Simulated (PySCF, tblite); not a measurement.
# C₅H₁₂BBrO: geometry, infrared bands and NMR shifts

Aim: predict the infrared bands and NMR shifts of C₅H₁₂BBrO (`[BH3-][O+]1CC[C@@H](CBr)C1`).

Computed with tblite 0.8.0 and PySCF 2.14.0, with density-fitted response routines of our own, on a single molecule in the gas phase. Atoms count from 0, in the outputs and in this text.

## Step 1: Starting geometry

20 atoms, charge 0, multiplicity 1; geometry from: force field or distance geometry start.

Bonds of the start (Å): B0–O1 1.49, O1–C2 1.44, C2–C3 1.51, C3–C4 1.50, C4–C5 1.54, C5–Br6 1.94, C4–C7 1.52, C7–O1 1.42, B0–H8 1.20, B0–H9 1.19, B0–H10 1.20, C2–H11 1.12, C2–H12 1.13, C3–H13 1.12, C3–H14 1.12, C4–H15 1.12, C5–H16 1.11, C5–H17 1.11, C7–H18 1.12, C7–H19 1.11.

## Step 2: Geometry optimisation with GFN2-xTB

The job: settings as JSON, then the geometry in Å.

```
{"job": {"kind": "relax", "xc": "GFN2-xTB", "basis": "xTB"}, "charge": 0, "multiplicity": 1}
B     -2.508900     0.177000    -0.438900
O     -1.192200     0.610700     0.102000
C     -0.777100    -0.220100     1.199600
C      0.732900    -0.138400     1.263400
C      1.146000     0.426600    -0.068300
C      2.224200    -0.398300    -0.789900
Br     3.917300    -0.289200     0.161100
C     -0.155500     0.473600    -0.851300
H     -3.351400     0.291400     0.403600
H     -2.506900    -0.955700    -0.811100
H     -2.824600     0.883600    -1.352400
H     -1.083100    -1.292200     1.071900
H     -1.235700     0.164400     2.152900
H      1.163100    -1.158000     1.455800
H      1.048000     0.543600     2.094200
H      1.510000     1.472200     0.075800
H      2.390100     0.005000    -1.808200
H      1.922600    -1.468800    -0.867600
H     -0.265100    -0.462100    -1.458600
H     -0.159000     1.345500    -1.537000
```

Launch:

```console
OMP_NUM_THREADS=1 python probes_run.py task.json out
```

The driver reads the jobs from task.json and runs them one after another.

**Question.** This job is followed by: GFN2-xTB harmonic vibrations, gas phase; GIAO PBE0/pcSseg-1 NMR shielding, non-relativistic, gas phase. What will the session give for the following? strongest single infrared mode (GFN2-xTB); zero-point energy (GFN2-xTB); ¹³C shifts against TMS (PBE0/pcSseg-1); ¹H shifts against TMS (PBE0/pcSseg-1, means over atoms taken as alike); ¹¹B shifts against BF3·OEt2 (PBE0/pcSseg-1); ¹⁷O shifts against H2O (PBE0/pcSseg-1); ⁷⁹Br shifts against HBr (PBE0/pcSseg-1).

**Answer**, as computed:

| quantity | value |
| --- | --- |
| strongest single infrared mode (GFN2-xTB) | 2416 cm⁻¹, 234 km/mol |
| zero-point energy (GFN2-xTB) | 103.2 kcal/mol |
| ¹³C shifts against TMS (PBE0/pcSseg-1) | 81.9, 77.5, 47.6, 45.5, 34.2 ppm |
| ¹H shifts against TMS (PBE0/pcSseg-1, means over atoms taken as alike) | 4.54, 4.29, 3.58, 3.36, 3.28, 3.17, 2.96, 2.68, 2.26, 2.16 ppm |
| ¹¹B shifts against BF3·OEt2 (PBE0/pcSseg-1) | -2.4 ppm |
| ¹⁷O shifts against H2O (PBE0/pcSseg-1) | 60.2 ppm |
| ⁷⁹Br shifts against HBr (PBE0/pcSseg-1) | 322 ppm |

In words: Over 125 steps the energy fell by 0.397 eV; of the close pairs, B0–O1 changed most, 1.488 to 1.640 Å. All 54 modes are real, so the xTB geometry is a minimum. The strongest single mode, at 2416 cm⁻¹, moves mainly H9. Unscaled tight-binding wavenumbers are off by several per cent, some by more. Its intensities can rank the bands wrongly. C5 stands next to heavy halogen, whose spin-orbit shielding this run leaves out, so the computed shift lies too far downfield, most of all for carbon beside Br or I. At PBE0/pcSseg-1: Shielding is most anisotropic at Br6 (span 1236 ppm, paramagnetic term -821 ppm). Spin-orbit coupling is left out, which matters for shieldings and couplings at and beside the heavy atoms.

Wall time with 20 atoms in the input: PBE0/pcSseg-1 NMR shielding in PySCF, 90 s, on one thread of Arm Neoverse N1. Time covers all that its run computed. The hosts were shared, so the times are rough.
